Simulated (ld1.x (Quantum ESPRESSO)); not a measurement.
**Pseudopotential generation for Tb: PAW, PBE**

Task: generate the file, and judge it by its errors in other configurations, its logarithmic derivatives, its ghosts and its cutoff.

The numbers are computed with ld1.x (Quantum ESPRESSO) 7.5 (PBE, scalar-relativistic, spin-unpolarised reference atom).

### 1 The design

The settings as typed:

| Property | Result |
| --- | --- |
| element | terbium (Tb, Z = 65) |
| type | PAW |
| frozen core | [Kr] 4d10 |
| valence charge | 19 |
| reference configuration | 4f9 5s2 5p6 5d0 6s2 6p0 |
| partial waves | 5s (bound): rcut 1.60, rcutus 1.82 bohr; 6s (bound): rcut 1.60, rcutus 1.82 bohr; 5p (bound): rcut 1.86, rcutus 2.00 bohr; 6p (bound, empty): rcut 1.86, rcutus 2.00 bohr; 5d (bound, empty): rcut 2.76, rcutus 3.60 bohr; 5d channel at 1.15 Ry: rcut 2.76, rcutus 3.60 bohr; 4f (bound): rcut 0.98, rcutus 1.30 bohr; 4f channel at 1.95 Ry: rcut 0.98, rcutus 1.30 bohr |
| local potential | all-electron potential smoothed inside 1.42 bohr (lloc = -1) |
| core correction | Bessel-smoothed model core, default radius (core density twice the valence density) |
| augmentation charge | BESSEL, radius 1.06 bohr |

An earlier all-electron run gives the scale for the radii.

All-electron outer shells of the reference configuration (PBE, scalar-relativistic, ld1.x):

```tsv
shell	level (eV)	outermost node (bohr)	outermost maximum (bohr)
4p	-280.37	0.28	0.53
4d	-146.92	0.26	0.55
5s	-47.48	0.64	1.18
5p	-24.83	0.69	1.35
6s	-3.70	1.60	3.54
4f	-3.03	–	0.56
5d	-1.30	0.78	2.12
6p	-1.17	1.96	4.83
```

### 2 Generating the potential

Contents of Tb.in:

```
 &input
   title='Tb', zed=65., rel=1, dft='PBE', iswitch=3,
   config='[Xe] 4f9 5d0 6s2 6p0',
   nld=4, rlderiv=3.90, eminld=-5.0, emaxld=5.0, deld=0.02
 /
 &inputp
   pseudotype=3, lpaw=.true., tm=.true., lloc=-1, rcloc=1.42,
   nlcc=.true., new_core_ps=.true.,
   which_augfun='BESSEL', rmatch_augfun=1.06,
   file_pseudopw='Tb.UPF', file_wfcaegen='ae.wfc', file_wfcncgen='nc.wfc', file_beta='beta', file_chi='chi', file_wfcusgen='us.wfc'
 /
8
5S  1  0   2.00   0.00  1.60  1.82  0.0
6S  2  0   2.00   0.00  1.60  1.82  0.0
5P  2  1   6.00   0.00  1.86  2.00  0.0
6P  3  1   0.00   0.00  1.86  2.00  0.0
5D  3  2   0.00   0.00  2.76  3.60  0.0
5D  3  2   0.00   1.15  2.76  3.60  0.0
4F  4  3   9.00   0.00  0.98  1.30  0.0
4F  4  3   0.00   1.95  0.98  1.30  0.0
 &test
   configts(1)='4f9 5s2 5p6 5d0 6s2 6p0'
 /
```

On the command line:

```sh
ld1.x < Tb.in > Tb.out
```

What the program wrote to Tb.out (without the banner and most projector matrices):

```text
     Program LD1 v.7.5
     --------------------------- All-electron run ----------------------------

     Tb
     scalar relativistic calculation

     atomic number is 65.00
     dft =PBE   lsd =0 sic =0 latt =0  beta=0.20 tr2=1.0E-14
     Exchange-correlation= PBE
                           (   1   4   3   4   0   0   0)
     mesh =1263 r(mesh) =  99.54529 a.u. xmin = -7.00 dx = 0.01250
     1 Ry =  13.60569312 eV, c = 137.03599908

     n l     nl                  e(Ry)          e(Ha)          e(eV)
     1 0     1S 1( 2.00)     -3811.8057     -1905.9029    -51862.2592
     2 0     2S 1( 2.00)      -631.8709      -315.9354     -8597.0414
     2 1     2P 1( 6.00)      -561.4285      -280.7143     -7638.6239
     3 0     3S 1( 2.00)      -140.1452       -70.0726     -1906.7726
     3 1     3P 1( 6.00)      -118.4253       -59.2126     -1611.2582
     4 0     4S 1( 2.00)       -27.7556       -13.8778      -377.6348
     4 1     4P 1( 6.00)       -20.6065       -10.3033      -280.3658
     3 2     3D 1(10.00)       -90.1443       -45.0722     -1226.4764
     5 0     5S 1( 2.00)        -3.4900        -1.7450       -47.4834
     5 1     5P 1( 6.00)        -1.8249        -0.9125       -24.8292
     4 2     4D 1(10.00)       -10.7983        -5.3992      -146.9188
     4 3     4F 1( 9.00)        -0.2226        -0.1113        -3.0293
     5 2     5D 1( 0.00)        -0.0956        -0.0478        -1.3001
     6 0     6S 1( 2.00)        -0.2723        -0.1361        -3.7045
     6 1     6P 1( 0.00)        -0.0861        -0.0431        -1.1719

     final scf error:  9.3E-15 reached in  29 iterations

     Etot =  -23417.890058 Ry,  -11708.945029 Ha, -318616.625721 eV

     Ekin =   25206.987023 Ry,   12603.493512 Ha,  342958.529995 eV
     Encl =  -57232.422066 Ry,  -28616.211033 Ha, -778686.771319 eV
     Eh   =    9119.289929 Ry,    4559.644965 Ha,  124074.260275 eV
     Exc  =    -511.744945 Ry,    -255.872472 Ha,   -6962.644673 eV

     normalization and overlap integrals

     s(1S/1S) =  1.000000  <r> =   0.0215  <r2> =    0.0006  r(max) =   0.0136
     s(2S/2S) =  1.000000  <r> =   0.0915  <r2> =    0.0099  r(max) =   0.0772
     s(2P/2P) =  1.000000  <r> =   0.0809  <r2> =    0.0080  r(max) =   0.0632
     s(3S/3S) =  1.000000  <r> =   0.2393  <r2> =    0.0655  r(max) =   0.2205
     s(3P/3P) =  1.000000  <r> =   0.2381  <r2> =    0.0657  r(max) =   0.2150
     s(4S/4S) =  1.000000  <r> =   0.5414  <r2> =    0.3309  r(max) =   0.5031
     s(4P/4P) =  1.000000  <r> =   0.5736  <r2> =    0.3743  r(max) =   0.5289
     s(3D/3D) =  1.000000  <r> =   0.2165  <r2> =    0.0551  r(max) =   0.1761
     s(5S/5S) =  1.000000  <r> =   1.3267  <r2> =    1.9829  r(max) =   1.1772
     s(5P/5P) =  1.000000  <r> =   1.5733  <r2> =    2.8232  r(max) =   1.3507
     s(4D/4D) =  1.000000  <r> =   0.6238  <r2> =    0.4517  r(max) =   0.5491
     s(4F/4F) =  1.000000  <r> =   0.9101  <r2> =    1.1651  r(max) =   0.5561
     s(5D/5D) =  1.000000  <r> =   3.4626  <r2> =   15.4701  r(max) =   2.1183
     s(6S/6S) =  1.000000  <r> =   4.1636  <r2> =   19.7612  r(max) =   3.5364
     s(6P/6P) =  1.000000  <r> =   5.9742  <r2> =   41.2636  r(max) =   4.8337

     ------------------------ End of All-electron run ------------------------

     --------------------- Generating PAW atomic setup --------------------

      Generating local potential from pseudized AE potential:
      Matching radius rcloc =   1.4200

      Local pseudo, rcloc= 1.420 Estimated cut-off energy=    12.36 Ry

      Computing core charge for nlcc:

       r > 0.79 : true rho core
      Core charge pseudized with two Bessel functions
      Integrated core pseudo-charge :  26.69
      Wfc-us  5S rcutus= 1.823  Estimated cut-off energy=    15.86 Ry
      Wfc-us  6S rcutus= 1.823  Estimated cut-off energy=    29.53 Ry
      Wfc-us  5P rcutus= 2.015  Estimated cut-off energy=    20.20 Ry
      Wfc-us  6P rcutus= 2.015  Estimated cut-off energy=    31.15 Ry
      Wfc-us  5D rcutus= 3.581  Estimated cut-off energy=     8.88 Ry
      Wfc-us  5D rcutus= 3.581  Estimated cut-off energy=     7.90 Ry
      Wfc-us  4F rcutus= 1.285  Estimated cut-off energy=    95.88 Ry
      Wfc-us  4F rcutus= 1.285  Estimated cut-off energy=   153.19 Ry

     Required augmentation: BESSEL   radius:    1.060000
     Suggested rho cutoff for augmentation: 136.27 Ry

     Estimated PAW energy = -728.466352 Ryd

     The PAW screened D coefficients
    14.23814     4.27900     0.00000     0.00000     0.00000     0.00000
     0.00000     0.00000
     4.27900     1.30200     0.00000     0.00000     0.00000     0.00000
     0.00000     0.00000
     0.00000     0.00000     2.95182     0.72118     0.00000     0.00000
     0.00000     0.00000
     0.00000     0.00000     0.72118     0.17286     0.00000     0.00000
     0.00000     0.00000
     0.00000     0.00000     0.00000     0.00000    -0.03431     0.03651
     0.00000     0.00000
     0.00000     0.00000     0.00000     0.00000     0.03651     0.20571
     0.00000     0.00000
     0.00000     0.00000     0.00000     0.00000     0.00000     0.00000
    -2.73030    -1.91640
     0.00000     0.00000     0.00000     0.00000     0.00000     0.00000
    -1.91640    -2.39488

     The PAW descreened D coefficients (US)
    -2.78215    -0.77680     0.00000     0.00000     0.00000     0.00000
     0.00000     0.00000
    -0.77680    -0.24316     0.00000     0.00000     0.00000     0.00000
     0.00000     0.00000
     0.00000     0.00000    -1.06852    -0.34919     0.00000     0.00000
     0.00000     0.00000
     0.00000     0.00000    -0.34919    -0.10901     0.00000     0.00000
     0.00000     0.00000
     0.00000     0.00000     0.00000     0.00000     5.40494     5.76337
     0.00000     0.00000
     0.00000     0.00000     0.00000     0.00000     5.76337     4.61536
     0.00000     0.00000
     0.00000     0.00000     0.00000     0.00000     0.00000     0.00000
     6.28737     2.53676
     0.00000     0.00000     0.00000     0.00000     0.00000     0.00000
     2.53676    -0.53098

     ------------------- End of pseudopotential generation -------------------

     [... the all-electron block is printed once more ...]


     Computing logarithmic derivative in   3.88406
     Computing logarithmic derivative in   3.88406
     Computing the partial wave expansion
     R is outside the sphere for l=    0 j= 0.00
     R is outside the sphere for l=    0 j= 0.00
     R is outside the sphere for l=    1 j= 0.00
     R is outside the sphere for l=    1 j= 0.00
     R is outside the sphere for l=    2 j= 0.00
     R is outside the sphere for l=    2 j= 0.00
     R is outside the sphere for l=    3 j= 0.00
     R is outside the sphere for l=    3 j= 0.00

     ---------------------- Testing the pseudopotential ----------------------

     Tb
     scalar relativistic calculation

     atomic number is 65.00   valence charge is 19.00
     dft = SLA  PW   PBX  PBC   lsd =0 sic =0 latt =0  beta=0.20 tr2=1.0E-14
     mesh =1263 r(mesh) =  99.54529 xmin = -7.00 dx = 0.01250

     n l     nl             e AE (Ry)        e PS (Ry)    De AE-PS (Ry)
     4 3     4F   1( 9.00)       -0.22265       -0.22270        0.00006
     1 0     5S   1( 2.00)       -3.48997       -3.49009        0.00012
     2 1     5P   1( 6.00)       -1.82491       -1.82501        0.00010
     3 2     5D   1( 0.00)       -0.09556       -0.09560        0.00005
     2 0     6S   1( 2.00)       -0.27228       -0.27231        0.00003
     3 1     6P   1( 0.00)       -0.08613       -0.08616        0.00003

     eps = 6.5E-15  iter = 11

     Etot =  -23417.890058 Ry,  -11708.945029 Ha, -318616.625721 eV
     Etotps =  -728.466355 Ry,    -364.233177 Ha,   -9911.289671 eV

     Ekin =     492.776507 Ry,     246.388253 Ha,    6704.565930 eV
     Encl =    -953.929836 Ry,    -476.964918 Ha,  -12978.876609 eV
     Ehrt =     244.432080 Ry,     122.216040 Ha,    3325.667870 eV
     Ecxc =    -511.745106 Ry,    -255.872553 Ha,   -6962.646863 eV
     (Ecc =    -101.687881 Ry,     -50.843940 Ha,   -1383.534101 eV)

     ---------------------- End of pseudopotential test ----------------------
```

It took 2.6 s on 1 thread of Neoverse-V2, shared host. (Generation and the later configuration tests together.)

All-electron and pseudo partial waves u(r) = r·R(r), from the program's wave files:

| r (bohr) | 6p AE | 6p PS | 5d AE | 5d PS |
| --- | --- | --- | --- | --- |
| 0.180 | -0.0662 | -0.0148 | 0.1110 | 0.0007 |
| 0.360 | 0.0742 | -0.0547 | -0.1563 | 0.0058 |
| 0.540 | 0.0774 | -0.1075 | -0.1962 | 0.0189 |
| 0.720 | -0.0270 | -0.1577 | -0.0578 | 0.0425 |
| 0.900 | -0.1205 | -0.1919 | 0.1143 | 0.0777 |
| 1.080 | -0.1682 | -0.2022 | 0.2622 | 0.1238 |
| 1.260 | -0.1732 | -0.1877 | 0.3728 | 0.1787 |
| 1.440 | -0.1478 | -0.1529 | 0.4490 | 0.2390 |
| 1.620 | -0.1037 | -0.1049 | 0.4975 | 0.3003 |
| 1.800 | -0.0499 | -0.0500 | 0.5252 | 0.3584 |
| 1.980 | 0.0075 | 0.0075 | 0.5380 | 0.4093 |
| 2.160 | 0.0647 | 0.0647 | 0.5406 | 0.4499 |
| 2.340 | 0.1193 | 0.1193 | 0.5361 | 0.4785 |
| 2.520 | 0.1701 | 0.1701 | 0.5271 | 0.4949 |
| 2.700 | 0.2164 | 0.2164 | 0.5152 | 0.5000 |
| 2.880 | 0.2582 | 0.2582 | 0.5015 | 0.4961 |
| 3.060 | 0.2953 | 0.2953 | 0.4869 | 0.4858 |
| 3.240 | 0.3281 | 0.3281 | 0.4719 | 0.4719 |
| 3.420 | 0.3565 | 0.3565 | 0.4565 | 0.4566 |
| 3.600 | 0.3806 | 0.3806 | 0.4410 | 0.4410 |
| 3.780 | 0.4008 | 0.4008 | 0.4253 | 0.4253 |
| 3.960 | 0.4171 | 0.4171 | 0.4095 | 0.4095 |
| 4.140 | 0.4297 | 0.4297 | 0.3936 | 0.3936 |
| 4.320 | 0.4390 | 0.4390 | 0.3777 | 0.3777 |
| 4.500 | 0.4451 | 0.4451 | 0.3619 | 0.3619 |
| 4.680 | 0.4484 | 0.4484 | 0.3462 | 0.3462 |

(Part 1 of 2 ends here.)
